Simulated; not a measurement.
# GaW2F: from a guess to a relaxed structure, part 3 of 3

Aim: relax a trial structure of GaW2F and see where it ends.

DFT PBE, scalar-relativistic, plane waves, PAW. The steps go on from the part before.

## 4. Full relaxation

The end of the coarse run is made exact in the group found at a tolerance of 0.06 Å and reduced to its primitive cell.

input.yaml reads:

```yaml
crystal:
  lattice:
    - [4.6475988771, 0.0, 0.0]
    - [-2.3237994385, 4.0249386941, 0.0]
    - [0.0, 0.0, 3.9150220177]
  atoms:
    - { symbol: Ga, position: [0.0, 0.0, 0.5] }
    - { symbol: W, position: [0.3333333333, 0.6666666667, 0.5] }
    - { symbol: W, position: [0.6666666667, 0.3333333333, 0.5] }
    - { symbol: F, position: [0.0, 0.0, 0.0] }
basis:
  ecutwfc: 420
kpoints:
  mp_grid: { grid: [12, 12, 12] }
hamiltonian:
  xc: pbe
scf:
  occupations: { method: gaussian, width: 0.1 }
output:
  forces: true
  stress: true
  eigenvalues: true
relax:
  adjacent_minimum: "off"
  f_tol: 0.01
  max_steps: 80
  cell: { stress_tol: 0.05 }
```

Run with:

```
$ dft run input.yaml --threads 1 --pin off --max-ram 2560MiB --backend cpu --events-out ev --progress --plain --runs-dir out
```

What it wrote:

```text
Warning: RAYON_NUM_THREADS=1 ignored (pool sized by the plan → 1); use --threads N
Engine: dft, x86_64-unknown-linux-gnu
Pseudopotentials: kind: paw
Pseudopotential: Ga, paw, valence charge 13, recommended cutoff 420 eV (normal), Ga.paw
Pseudopotential: W, paw, valence charge 14, recommended cutoff 420 eV (normal), W.paw
Pseudopotential: F, paw, valence charge 7, recommended cutoff 420 eV (normal), F.paw
Functional definition: PBE
  parameter kappa = 0.804
  parameter beta = 0.06672455060314922
  exchange = pbe_x(kappa = kappa, mu = beta*pi^2/3)
  correlation = pbe_c(beta = beta)
Crystal: 4 atoms, lattice volume = 73.236 Å³
Basis set: ecut = 420 eV, 1435 PW (Γ), exchange–correlation on 64×64×54 points (8 copies of the dense FFT grid, shifted against one another)
Bands: 29, of which v1, the nominal top of the filled ones, is band 24 counted from 1 (23 counted from 0)
Symmetry: 24 space group operations
Space group: P6/mmm (ITA 191), of the structure as read, at distance tolerance 4.2e-5 Å
k-points: 133 of 1728
Non-local potential: Ga, projectors of the file, l = 0: 2, l = 1: 2, l = 2: 3, l = 3: 1
Non-local potential: W, projectors of the file, l = 0: 3, l = 1: 2, l = 2: 2, l = 3: 1
Non-local potential: F, projectors of the file, l = 0: 2, l = 1: 2, l = 2: 1
PAW form: soft (Blöchl's): semilocal exchange-correlation on the pseudo side does not see the compensation charge
PAW one-centre angular grid: Ga, 590 points (default); XC on 64 Gauss nodes
PAW one-centre angular grid: W, 590 points (default); XC on 64 Gauss nodes
PAW one-centre angular grid: F, 110 points (default); XC on 64 Gauss nodes
Initial density: superposition of atomic densities (neutral atoms: chi_scale 0, normalization atom), corrected by the library's trained network
Initial wavefunctions: pseudopotential atomic-orbital guess
Functional: x = pbe(κ = 0.804, μ = 0.2195149727645171), c = pbe(β = 0.06672455060314922)
SCF iter   1: F=—  HF=-25354.600623 eV  |F-HF|=—  |Δ(HF+E_count)|=         —  Δρ=1.06e-2  dr2=9.79e-2  ethr=1.77e-3  ⟨swp⟩=5.5  Hψ=16383  notcnv=0
preconditioner: auto → Kerker (q_TF=auto, 2.543 Å⁻¹)  [metal: Δε(μ)=0.003 eV  Ē_g=9.360 eV  σ=0.100 eV  W_gap=0.01  n_scr=20 (ndim 8)  ℏωp=24.5 eV  f_vac=0.000  D(μ)=5.15/eV (n_scr^D=58)]
SCF iter   2: F=—  HF=-25354.581338 eV  |F-HF|=—  |Δ(HF+E_count)|=   1.93e-2  Δρ=4.95e-3  dr2=2.97e-2  ethr=2.04e-4  ⟨swp⟩=1.0  Hψ=4921  notcnv=0
SCF iter   3: F=—  HF=-25354.574408 eV  |F-HF|=—  |Δ(HF+E_count)|=   6.93e-3  Δρ=1.24e-3  dr2=2.88e-3  ethr=6.18e-5  ⟨swp⟩=2.1  Hψ=4733  notcnv=0
SCF iter   4: F=—  HF=-25354.573734 eV  |F-HF|=—  |Δ(HF+E_count)|=   6.73e-4  Δρ=5.07e-4  dr2=1.68e-4  ethr=6.00e-6  ⟨swp⟩=2.0  Hψ=5571  notcnv=0
SCF iter   5: F=—  HF=-25354.573697 eV  |F-HF|=—  |Δ(HF+E_count)|=   3.73e-5  Δρ=2.33e-4  dr2=3.39e-5  ethr=3.50e-7  ⟨swp⟩=2.0  Hψ=5680  notcnv=0
SCF iter   6: F=—  HF=-25354.573690 eV  |F-HF|=—  |Δ(HF+E_count)|=   7.00e-6  Δρ=1.03e-4  dr2=8.33e-6  ethr=7.05e-8  ⟨swp⟩=2.0  Hψ=5145  notcnv=0  defer=1
SCF iter   7: F=—  HF=-25354.573691 eV  |F-HF|=—  |Δ(HF+E_count)|=   6.89e-7  Δρ=3.16e-5  dr2=7.50e-7  ethr=1.74e-8  ⟨swp⟩=2.0  Hψ=5221  notcnv=0  defer=1
SCF iter   8: F=-25354.573691 eV  HF=-25354.573691 eV  |F-HF|=6.36e-9  |Δ(HF+E_count)|=   1.69e-7  Δρ=6.47e-6  dr2=4.12e-8  ethr=2.08e-10  ⟨swp⟩=3.9  Hψ=15543  notcnv=0
SCF 1 converged in 8 iterations: F = -25354.573691 eV  dr2 = 4.12e-8
relax step   1: F+E_penalty+E_count = -25354.57369077 eV  Δ(F+E_penalty+E_count) = +0.000e0 eV  max|allowed force component| = 1.064e-16 eV/Å  Δτ_max = 0.0000 Å  P = +0.043 GPa  Ω = 73.236 Å³  (8 SCF iters, dr2 threshold 1.00e-7 eV, accepted)
Crystal: 4 atoms, lattice volume = 73.116 Å³
Initial density: handed on by an earlier stage of this run
Initial wavefunctions: those handed on with the density
iter 1 solved again at ethr=1.46e-6 eV; its pass at ethr=3.10e-3 eV (dr2=7.01e-4 eV) is discarded
SCF iter   1: F=—  HF=-25354.574902 eV  |F-HF|=—  |Δ(HF+E_count)|=         —  Δρ=8.70e-4  dr2=8.53e-4  ethr=1.46e-6  ⟨swp⟩=2.3  Hψ=17808  notcnv=0
preconditioner: auto → Kerker (q_TF=auto, 2.543 Å⁻¹)  [metal: Δε(μ)=0.004 eV  Ē_g=9.482 eV  σ=0.100 eV  W_gap=0.02  n_scr=20 (ndim 8)  ℏωp=24.6 eV  f_vac=0.000  D(μ)=4.95/eV (n_scr^D=46)]
SCF iter   2: F=—  HF=-25354.574760 eV  |F-HF|=—  |Δ(HF+E_count)|=   1.43e-4  Δρ=3.50e-4  dr2=2.01e-4  ethr=1.46e-6  ⟨swp⟩=1.0  Hψ=3861  notcnv=0
SCF iter   3: F=—  HF=-25354.574722 eV  |F-HF|=—  |Δ(HF+E_count)|=   3.75e-5  Δρ=1.30e-4  dr2=2.42e-5  ethr=4.19e-7  ⟨swp⟩=1.0  Hψ=3862  notcnv=0
SCF iter   4: F=—  HF=-25354.574716 eV  |F-HF|=—  |Δ(HF+E_count)|=   5.91e-6  Δρ=5.88e-5  dr2=3.52e-6  ethr=5.03e-8  ⟨swp⟩=2.0  Hψ=5367  notcnv=0
iter 5 did not close the SCF: its close was put off for the readings that it lacked (scf_convergence_deferred on its scf_iter line)
SCF iter   5: F=-25354.574715 eV  HF=-25354.574716 eV  |F-HF|=1.34e-7  |Δ(HF+E_count)|=   5.96e-7  Δρ=1.78e-5  dr2=1.80e-7  ethr=7.34e-9  ⟨swp⟩=2.0  Hψ=5841  notcnv=0
SCF iter   6: F=-25354.574716 eV  HF=-25354.574716 eV  |F-HF|=1.32e-7  |Δ(HF+E_count)|=   4.28e-8  Δρ=1.10e-5  dr2=6.00e-8  ethr=3.75e-10  ⟨swp⟩=2.4  Hψ=13507  notcnv=0
SCF 2 converged in 6 iterations: F = -25354.574716 eV  dr2 = 6.00e-8
relax step   2: F+E_penalty+E_count = -25354.57471554 eV  Δ(F+E_penalty+E_count) = -1.025e-3 eV  max|allowed force component| = 1.064e-16 eV/Å  Δτ_max = 0.0000 Å  P = +0.474 GPa  Ω = 73.116 Å³  energy of the carried Pulay correction = +1.795e-4 eV  (6 SCF iters, dr2 threshold 4.00e-7 eV, accepted)
Crystal: 4 atoms, lattice volume = 73.917 Å³
Basis set: ecut = 420 eV, 1459 PW (Γ), exchange–correlation on 64×64×54 points (8 copies of the dense FFT grid, shifted against one another)
iter 1 solved again at ethr=8.15e-6 eV; its pass at ethr=3.10e-3 eV (dr2=3.91e-3 eV) is discarded
SCF iter   1: F=—  HF=-25354.575865 eV  |F-HF|=—  |Δ(HF+E_count)|=         —  Δρ=1.80e-3  dr2=4.03e-3  ethr=8.15e-6  ⟨swp⟩=1.9  Hψ=18298  notcnv=0
preconditioner: auto → Kerker (q_TF=auto, 2.539 Å⁻¹)  [metal: Δε(μ)=0.001 eV  Ē_g=9.450 eV  σ=0.100 eV  W_gap=0.01  n_scr=20 (ndim 8)  ℏωp=24.4 eV  f_vac=0.000  D(μ)=5.03/eV (n_scr^D=58)]
SCF iter   2: F=—  HF=-25354.575243 eV  |F-HF|=—  |Δ(HF+E_count)|=   6.21e-4  Δρ=9.75e-4  dr2=1.63e-3  ethr=8.15e-6  ⟨swp⟩=1.0  Hψ=3859  notcnv=0
SCF iter   3: F=—  HF=-25354.574840 eV  |F-HF|=—  |Δ(HF+E_count)|=   4.03e-4  Δρ=3.30e-4  dr2=1.62e-4  ethr=3.40e-6  ⟨swp⟩=2.2  Hψ=4966  notcnv=0
SCF iter   4: F=—  HF=-25354.574832 eV  |F-HF|=—  |Δ(HF+E_count)|=   7.31e-6  Δρ=2.24e-4  dr2=3.89e-5  ethr=3.38e-7  ⟨swp⟩=2.0  Hψ=5173  notcnv=0
SCF iter   5: F=—  HF=-25354.574821 eV  |F-HF|=—  |Δ(HF+E_count)|=   1.18e-5  Δρ=7.25e-5  dr2=2.98e-6  ethr=8.10e-8  ⟨swp⟩=2.0  Hψ=5596  notcnv=0
SCF iter   6: F=-25354.574821 eV  HF=-25354.574821 eV  |F-HF|=9.76e-8  |Δ(HF+E_count)|=   4.53e-7  Δρ=1.89e-5  dr2=2.21e-7  ethr=8.33e-10  ⟨swp⟩=3.1  Hψ=15617  notcnv=0
SCF 3 converged in 6 iterations: F = -25354.574821 eV  dr2 = 2.21e-7
relax step   3: F+E_penalty+E_count = -25354.57482109 eV  Δ(F+E_penalty+E_count) = -1.055e-4 eV  max|allowed force component| = 3.701e-17 eV/Å  Δτ_max = 0.0000 Å  P = -0.272 GPa  Ω = 73.917 Å³  energy of the carried Pulay correction = -7.845e-4 eV  (6 SCF iters, dr2 threshold 4.00e-7 eV, accepted)
Crystal: 4 atoms, lattice volume = 73.654 Å³
iter 1 solved again at ethr=7.85e-7 eV; its pass at ethr=3.10e-3 eV (dr2=3.77e-4 eV) is discarded
SCF iter   1: F=—  HF=-25354.575522 eV  |F-HF|=—  |Δ(HF+E_count)|=         —  Δρ=5.68e-4  dr2=4.21e-4  ethr=7.85e-7  ⟨swp⟩=2.7  Hψ=18094  notcnv=0
preconditioner: auto → Kerker (q_TF=auto, 2.540 Å⁻¹)  [metal: Δε(μ)=0.004 eV  Ē_g=9.436 eV  σ=0.100 eV  W_gap=0.02  n_scr=20 (ndim 8)  ℏωp=24.5 eV  f_vac=0.000  D(μ)=4.96/eV (n_scr^D=46)]
SCF iter   2: F=—  HF=-25354.575459 eV  |F-HF|=—  |Δ(HF+E_count)|=   6.34e-5  Δρ=2.97e-4  dr2=1.58e-4  ethr=7.85e-7  ⟨swp⟩=1.1  Hψ=3864  notcnv=0
SCF iter   3: F=—  HF=-25354.575455 eV  |F-HF|=—  |Δ(HF+E_count)|=   3.90e-6  Δρ=1.23e-4  dr2=2.20e-5  ethr=3.30e-7  ⟨swp⟩=2.2  Hψ=5532  notcnv=0
SCF iter   4: F=—  HF=-25354.575447 eV  |F-HF|=—  |Δ(HF+E_count)|=   7.45e-6  Δρ=6.88e-5  dr2=3.90e-6  ethr=4.59e-8  ⟨swp⟩=2.0  Hψ=5364  notcnv=0
SCF iter   5: F=—  HF=-25354.575446 eV  |F-HF|=—  |Δ(HF+E_count)|=   9.87e-7  Δρ=2.72e-5  dr2=3.88e-7  ethr=8.13e-9  ⟨swp⟩=2.0  Hψ=5645  notcnv=0
SCF iter   6: F=-25354.575446 eV  HF=-25354.575446 eV  |F-HF|=9.29e-9  |Δ(HF+E_count)|=   4.20e-8  Δρ=6.12e-6  dr2=2.46e-8  ethr=7.28e-10  ⟨swp⟩=4.1  Hψ=12625  notcnv=0
SCF 4 converged in 6 iterations: F = -25354.575446 eV  dr2 = 2.46e-8
relax step   4: F+E_penalty+E_count = -25354.57544633 eV  Δ(F+E_penalty+E_count) = -6.252e-4 eV  max|allowed force component| = 1.434e-16 eV/Å  Δτ_max = 0.0000 Å  P = -0.006 GPa  Ω = 73.654 Å³  energy of the carried Pulay correction = -4.661e-4 eV  (6 SCF iters, dr2 threshold 3.49e-7 eV, accepted)
Initial wavefunctions: pseudopotential atomic-orbital guess (no wavefunctions were taken with the density)
iter 1 solved again at ethr=1.09e-8 eV; its pass at ethr=3.10e-3 eV (dr2=5.22e-6 eV) is discarded
SCF iter   1: F=—  HF=-25354.575741 eV  |F-HF|=—  |Δ(HF+E_count)|=         —  Δρ=1.84e-4  dr2=7.86e-7  ethr=1.09e-8  ⟨swp⟩=3.6  Hψ=28468  notcnv=0
preconditioner: auto → Kerker (q_TF=auto, 2.540 Å⁻¹)  [metal: Δε(μ)=0.004 eV  Ē_g=9.444 eV  σ=0.100 eV  W_gap=0.02  n_scr=20 (ndim 8)  ℏωp=24.5 eV  f_vac=0.000  D(μ)=4.98/eV (n_scr^D=46)]
SCF iter   2: F=—  HF=-25354.575936 eV  |F-HF|=—  |Δ(HF+E_count)|=   1.95e-4  Δρ=9.32e-5  dr2=1.99e-7  ethr=1.64e-9  ⟨swp⟩=2.0  Hψ=5827  notcnv=0
SCF iter   3: F=—  HF=-25354.575990 eV  |F-HF|=—  |Δ(HF+E_count)|=   5.42e-5  Δρ=8.33e-6  dr2=4.85e-9  ethr=4.15e-10  ⟨swp⟩=2.0  Hψ=5234  notcnv=0
SCF iter   4: F=—  HF=-25354.575991 eV  |F-HF|=—  |Δ(HF+E_count)|=   3.56e-7  Δρ=1.77e-6  dr2=1.26e-9  ethr=1.01e-11  ⟨swp⟩=2.0  Hψ=5364  notcnv=0
SCF iter   5: F=—  HF=-25354.575991 eV  |F-HF|=—  |Δ(HF+E_count)|=   3.75e-9  Δρ=6.75e-7  dr2=3.91e-10  ethr=2.63e-12  ⟨swp⟩=2.0  Hψ=5083  notcnv=0
SCF iter   6: F=—  HF=-25354.575991 eV  |F-HF|=—  |Δ(HF+E_count)|=  2.55e-11  Δρ=3.23e-7  dr2=6.64e-11  ethr=1.00e-12  ⟨swp⟩=2.0  Hψ=5056  notcnv=0
SCF iter   7: F=-25354.575991 eV  HF=-25354.575991 eV  |F-HF|=3.64e-12  |Δ(HF+E_count)|=  8.37e-11  Δρ=6.08e-8  dr2=2.28e-12  ethr=1.00e-12  ⟨swp⟩=4.1  Hψ=12308  notcnv=0
SCF 5 converged in 7 iterations: F = -25354.575991 eV  dr2 = 2.28e-12
relax step   5: F+E_penalty+E_count = -25354.57599074 eV  Δ(F+E_penalty+E_count) = -5.444e-4 eV  max|allowed force component| = 1.850e-16 eV/Å  Δτ_max = 0.0000 Å  P = +0.009 GPa  Ω = 73.654 Å³  stress off target by 2.80e-2 GPa  SCF on the basis re-selected at this cell (its energy is not comparable with the rows above)  (7 SCF iters)
basis re-selected at this cell: Δ(F+E_penalty+E_count) = -5.444e-4 eV, ΔP = +0.015 GPa vs the last step (what re-selecting the basis moved, of the pressure what is left beyond the Pulay correction that the steps carried, after the strain that the cell walked since its last selection, with what the two solves' SCF thresholds leave and, on support functions, any second-order correction that the steps lacked; it is no measure of the basis error at this ecutwfc). This SCF's stress stands 2.80e-2 GPa from its target on what of the cell is left free (relax.cell.stress_tol is 5.00e-2 GPa) and its largest allowed force component is 1.85e-16 eV/Å (relax.f_tol is 1.00e-2 eV/Å): within both
SCF converged after 7 iterations
Free energy (F): -25354.575991 eV
Harris-Foulkes:  -25354.575991 eV  (|F-HF|=3.64e-12)
Internal energy: -25354.551077 eV  (E = F + TS)
E sigma→0 (E₀):  -25354.563534 eV
Entropy (-TS):   -0.024913 eV (-6.228 meV/atom)
Fermi energy:    11.396789 eV
--- Per-component energies (eV) ---
  E_band       = -448.109151
  E_kinetic    = 1214.419044
  E_local      = -4670.735435  (includes V_loc(G=0)·N_el)
  E_nonlocal   = 506.357570
  E_hartree    = 1929.786717
  E_xc         = -675.976912
  E_vxc        = -629.047317  (∫ρ·V_xc dr)
  E_paw        = -19315.630206  (= ΣΔE_a)
  E_vpaw       = -728.678415  (= ΣTr[D̂ρ^β])
  E_aug_tail   = 0.001924  (compensation charges beyond the density's cutoff)
  E_ewald      = -4342.773779
  E_smearing   = -0.024913  (= −TS)
  E_closure    = -0.000000  (closes the sum)
  Σ components = -25354.575991   (vs F -25354.575991, Δ=0.00e0)
--- Forces (eV/Å), atoms counted from 1 ---
  atom   1  Ga    -0.00000000     0.00000000     0.00000000
  atom   2  W      0.00000000    -0.00000000     0.00000000
  atom   3  W     -0.00000000     0.00000000    -0.00000000
  atom   4  F     -0.00000000     0.00000000    -0.00000000
  max |Σ_I F_I| component: 4.74e-30 eV/Å
--- Stress (GPa, compression-positive) ---
       -0.000602      -0.000000      -0.000000
       -0.000000      -0.000602      -0.000000
       -0.000000      -0.000000       0.027987
  P = ⅓ Tr σ = 0.0089 GPa (0.089 kbar)
--- Band table (eV; the first three rows and the last of 133) ---
  k-point 0: bands = ["-62.1809", "-62.0649", "-26.6719", "-26.6719", "-26.5672", "-26.3958", "-25.9689", "-25.9689", "-12.0422", "-2.7016", "-2.7016", "-2.6282", "-2.6282", "-2.5206", "3.9811", "4.8721", "6.3848", "6.3848", "9.4831", "9.8137", "9.8137", "10.9713", "10.9713", "11.1590", "11.1590", "12.1591", "13.4900", "13.4900", "14.9524"]
  k-point 1: bands = ["-62.1809", "-62.0649", "-26.6718", "-26.6718", "-26.5683", "-26.3965", "-25.9688", "-25.9688", "-12.0324", "-2.7016", "-2.7016", "-2.6306", "-2.6306", "-2.5454", "3.6416", "5.2805", "6.4176", "6.4176", "9.5661", "9.7674", "9.7674", "10.8908", "10.8908", "11.1963", "11.1963", "12.2502", "13.4824", "13.4824", "15.0182"]
  k-point 2: bands = ["-62.1809", "-62.0648", "-26.6716", "-26.6716", "-26.5711", "-26.3987", "-25.9687", "-25.9687", "-12.0053", "-2.7014", "-2.7014", "-2.6370", "-2.6370", "-2.6144", "3.1478", "5.9726", "6.5113", "6.5113", "9.6366", "9.6366", "9.8014", "10.7293", "10.7293", "11.2444", "11.2444", "12.5147", "13.4619", "13.4619", "15.2177"]
  k-point 132: bands = ["-62.1229", "-62.1229", "-26.7636", "-26.4953", "-26.4953", "-26.3238", "-26.3238", "-25.8687", "-11.8894", "-2.9002", "-2.7449", "-2.7449", "-2.6648", "-2.6648", "3.0689", "6.7694", "6.7694", "8.5809", "8.5809", "8.7738", "9.3300", "11.2845", "11.2845", "11.3267", "11.3267", "12.1595", "13.2833", "13.2833", "14.3081"]
--- Relaxed structure (4 steps of the walk, 4 accepted, 1 SCFs on fresh bases) ---
  F+E_penalty+E_count = -25354.57599074 eV   max|allowed force component| = 1.850e-16 eV/Å   (the final SCF, on the basis selected at the relaxed cell)
  cell:  # Å, volume = 73.6538 Å³
    - [4.638591108910121, -2.8811722186419847e-11, 0.0]
    - [-2.3192955544301097, 4.017137738099201, 0.0]
    - [0.0, 0.0, 3.952684396794314]
  atoms:
    - { symbol: Ga, position: [-7.909958395576233e-35, -2.2928086657567334e-35, 0.5] }
    - { symbol: W, position: [0.3333333333333333, 0.6666666666666666, 0.5] }
    - { symbol: W, position: [0.6666666666666667, 0.3333333333333332, 0.5] }
    - { symbol: F, position: [-3.3564929648426495e-35, -1.49530999939364e-35, 0.0] }
```

Run time: 3.3 min. Hardware: 1 thread of AMD EPYC, shared host; peak memory 0.58 GiB.

Relaxation path:

```csv
step,E - E(step 1) (eV/cell),largest force component (eV/Å),pressure (GPa),volume (Å³)
1,0.0000,0.0000,0.04,73.24
2,-0.0010,0.0000,0.47,73.12
3,-0.0011,0.0000,-0.27,73.92
4,-0.0018,0.0000,-0.01,73.65
5,-0.0023,0.0000,0.01,73.65
```

Step 1 is the start. Step 5 repeats the geometry before it on a plane-wave basis chosen anew for that cell, so its energy need not be comparable with the rows above.

|  | before | after | change |
| --- | --- | --- | --- |
| a (Å) | 4.648 | 4.639 | -0.2 % |
| b (Å) | 4.648 | 4.639 | -0.2 % |
| c (Å) | 3.915 | 3.953 | +1.0 % |
| volume (Å³/atom) | 18.31 | 18.41 | +0.6 % |
| shortest distance (Å) | 1.958 | 1.976 | +1.0 % |
| space group (0.01 Å) | P6/mmm | P6/mmm | same |

The run keeps the 24 symmetry operations of the start, so it could not have lowered the symmetry.

## 5. Results

What follows sums up all 3 parts. Changes of volume or cell count from the first structure of part 1.

```
                                                              quantity                                                                       value
                                symmetry at the end (tolerance 0.05 Å)                                                space group P6/mmm (No. 191)
                                                     conventional cell  a = 4.639 Å, b = 4.639 Å, c = 3.953 Å, α = 90.00°, β = 90.00°, γ = 120.00°
                                                                volume                                                               18.41 Å³/atom
energy over the elements (uncorrected; H, N, O, F and Cl as molecules)                                                               +0.92 eV/atom
                                                       gap on the mesh                                                                none (metal)
```

In words: The space group P6/mmm (No. 191) is kept, and the volume per atom shrinks by 7.1 % from the first guess. The formation energy is positive, so the separate elements lie lower. No finished test with a distortion of lower symmetry is shown, so the end may be a saddle point. The runs treat W without spin-orbit coupling. Some metallic runs here have no spin polarisation while others do; where cell and settings agree, the difference is what magnetism gains. Other magnetic orders were not searched.
